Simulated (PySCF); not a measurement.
# C3N3Sm (Sm(CN)3-): the cost of one run

The runs use PySCF 2.14.0; PBE0, Sm lcecp-0-SVP with ECP52, C def2-SVP, N def2-SVP; scalar-relativistic core potentials, no spin–orbit coupling.

1 further run of the same task is left out (for a known fault of the program).

### Step 1. Starting geometry

7 atoms, charge -1, spin multiplicity 1.

Bond lengths: Sm1–C2 2.639 Å, Sm1–C4 2.639 Å, Sm1–C6 2.639 Å, C2–N3 1.170 Å, C4–N5 1.170 Å, C6–N7 1.170 Å. Angles: C2–Sm1–C4 120.0°, C2–Sm1–C6 120.0°, C4–Sm1–C6 120.0°, Sm1–C2–N3 180.0°, Sm1–C4–N5 180.0°, Sm1–C6–N7 180.0°.

Coordinates:

```
Sm    0.0000    0.0000    0.0000
C     2.6386    0.0000    0.0000
N     3.8086    0.0000    0.0000
C    -1.3193    2.2851    0.0000
N    -1.9043    3.2984    0.0000
C    -1.3193   -2.2851    0.0000
N    -1.9043   -3.2984    0.0000
```

Formal oxidation states: Sm +2. Each metal's 6 4f electrons lie in its core potential, so multiplicities, spins and levels count the valence alone.

### Step 2. SCF at the start, singlet

File run.py (the lines that set the calculation):

```python
mol = gto.M(atom='''
Sm     0.00000     0.00000     0.00000
C      2.63860     0.00000     0.00000
N      3.80860     0.00000     0.00000
C     -1.31930     2.28510     0.00000
N     -1.90430     3.29840     0.00000
C     -1.31930    -2.28510     0.00000
N     -1.90430    -3.29840     0.00000''',
    basis={'Sm': 'lcecp-0-SVP', 'C': 'def2-SVP', 'N': 'def2-SVP'},
    ecp={'Sm': 'lcecp-0-SVP'},
    charge=-1, spin=0)
mf = dft.RKS(mol, xc='PBE0')
mf.grids.atom_grid = (50, 194)  # f atoms: unpruned, at least (60, 302)
mf = mf.density_fit()  # fitting sets: Sm AutoAux, C def2-universal-JKFIT, N def2-universal-JKFIT
mf.conv_tol = 1e-08; mf.max_cycle = 55
mf.kernel(dm0)  # dm0: free metal ions and neutral atoms
```

Command:

```sh
$ OMP_NUM_THREADS=2 python run.py
```

**Question.** How long does this run take on 2 threads of Arm Neoverse N1, shared host, and how much memory does it need?

About 6.2 s, with a peak of 0.59 GiB.
